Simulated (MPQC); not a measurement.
# ROKMLYP/jorge-DZP run of MoH4 (SMILES [H][Mo]([H])([H])[H])

Aim: the energy difference between two shapes of MoH4 at ROKMLYP/jorge-DZP, from 2 runs. 

The calculation is run with MPQC 2.3.1.

2 further runs of the same task are left out: 2 that didn't finish.

### 1 The structure to begin with

MoH4: 5 atoms, total charge 0, spin state triplet. SMILES: `[H][Mo]([H])([H])[H]`. Geometry: a GFN2-xTB relaxation, a rough one for these elements and not checked as a minimum.

Bond lengths: Mo1–H2 1.673 Å, Mo1–H3 1.673 Å, Mo1–H4 1.673 Å, Mo1–H5 1.673 Å. Angles: H2–Mo1–H3 109.6°, H2–Mo1–H4 109.4°, H2–Mo1–H5 109.4°, H3–Mo1–H4 109.5°, H3–Mo1–H5 109.6°, H4–Mo1–H5 109.4°.

### 2 The energy at ROKMLYP/jorge-DZP

job.in reads:

```
molecule<Molecule>: (
  symmetry = auto
  unit = angstrom
  { atoms geometry } = {
    Mo [ 0.000960      -0.000350      -0.000090 ]
    H  [ 0.009240      -0.016810       1.672470 ]
    H  [ 1.574600       0.011040      -0.567810 ]
    H  [ -0.795790       1.368600      -0.538000 ]
    H  [ -0.789010      -1.362480      -0.566580 ]
  }
)
basis<GaussianBasisSet>: (
  name = "jorge-DZP"
  molecule = $:molecule
  basisdir = "."
  puream = yes
)
mpqc: (
  checkpoint = no
  savestate = no
  restart = no
  do_energy = yes
  do_gradient = no
  optimize = no
  mole<HSOSKS>: (
    molecule = $:molecule
    basis = $:basis
    total_charge = 0
    multiplicity = 3
    memory = 1000000000
    print_evals = yes
    maxiter = 100
    functional<StdDenFunctional>: ( name = "KMLYP" )
  )
)
```

The basis set jorge-DZP is read from a file made from the Basis Set Exchange's data (not shown).

Command:

```
$ mpqc job.in > job.out
```

The log of the run (excerpt; [...] marks lines left out):

```text
MPQC: Massively Parallel Quantum Chemistry
[...]
  HSOSSCF::init: total charge = 0
[...]
  WARNING: BeckeIntegrationWeight usually uses the atomic maximum
           probability radius, however this is not available for
[...]
  Integrated electron density error = 0.000435065746
  iter     1 energy = -3856.8137512659 delta = 1.71857e-01
[...]
  Integrated electron density error = 0.000000076780
  iter    13 energy = -3977.7194018620 delta = 2.45578e-05
  Integrated electron density error = 0.000000077726
  iter    14 energy = -3977.7194019330 delta = 1.37779e-05
  Integrated electron density error = 0.000000077734
  iter    15 energy = -3977.7194019432 delta = 4.92870e-06
  Integrated electron density error = 0.000000077738
  iter    16 energy = -3977.7194019442 delta = 2.08119e-06
[...]
  LUMO is    25   A =  -0.043307
  total scf energy = -3977.7194019442
Value of the MolecularEnergy: -3977.7194019442
[...]
        symmetry = c1
[...]
        nbasis = 68
[...]
```

Run time: 43 s. Hardware: 1 thread of AMD EPYC 7R43 (Zen 3), shared host; peak memory 0.4 GiB.

### 3 The distorted shape

job.in: that of step 2 with these lines changed.

```diff
@@ -1 +1,2 @@
+% emacs should use -*- KeyVal -*- mode
 molecule<Molecule>: (
@@ -4,7 +5,7 @@
   { atoms geometry } = {
-    Mo [ 0.000960      -0.000350      -0.000090 ]
-    H  [ 0.009240      -0.016810       1.672470 ]
-    H  [ 1.574600       0.011040      -0.567810 ]
-    H  [ -0.795790       1.368600      -0.538000 ]
-    H  [ -0.789010      -1.362480      -0.566580 ]
+    Mo [ -0.109264 -0.212302 -0.008195 ]
+    H  [ 0.030497 -0.078038 1.794726 ]
+    H  [ 1.556198 0.080475 -0.570116 ]
+    H  [ -0.762215 1.430962 -0.575916 ]
+    H  [ -0.569639 -1.401337 -0.644636 ]
   }
```

The basis set jorge-DZP is read from a file made from the Basis Set Exchange's data (not shown).

Command:

```
$ mpqc job.in > job.out
```

The log of the run (excerpt; [...] marks lines left out):

```text
MPQC: Massively Parallel Quantum Chemistry
[...]
  HSOSSCF::init: total charge = 0
[...]
  WARNING: BeckeIntegrationWeight usually uses the atomic maximum
           probability radius, however this is not available for
[...]
  Integrated electron density error = -0.000255368184
  iter     1 energy = -3856.4591019780 delta = 1.72277e-01
[...]
  Integrated electron density error = -0.000000125458
  iter    16 energy = -3977.6720640695 delta = 7.01376e-06
  Integrated electron density error = -0.000000125489
  iter    17 energy = -3977.6720640795 delta = 4.76435e-06
  Integrated electron density error = -0.000000125502
  iter    18 energy = -3977.6720640829 delta = 2.34373e-06
  Integrated electron density error = -0.000000125507
  iter    19 energy = -3977.6720640837 delta = 1.52070e-06
[...]
  LUMO is    25   A =  -0.054025
  total scf energy = -3977.6720640837
Value of the MolecularEnergy: -3977.6720640837
[...]
        symmetry = c1
[...]
        nbasis = 68
[...]
```

Run time: 56 s. Hardware: 1 thread of AMD EPYC 7R43 (Zen 3), shared host; peak memory 0.46 GiB.

### 4 Results

At ROKMLYP/jorge-DZP:

| quantity | value |
| --- | --- |
| first shape: total energy | -3977.71940 Eh |
| distorted shape: total energy | -3977.67206 Eh |
| energy change with the atoms displaced | 1.288 eV |

With the atoms displaced the energy rises by 1.29 eV (30 kcal/mol). The first shape isn't relaxed at this level, so the change isn't measured from a minimum.
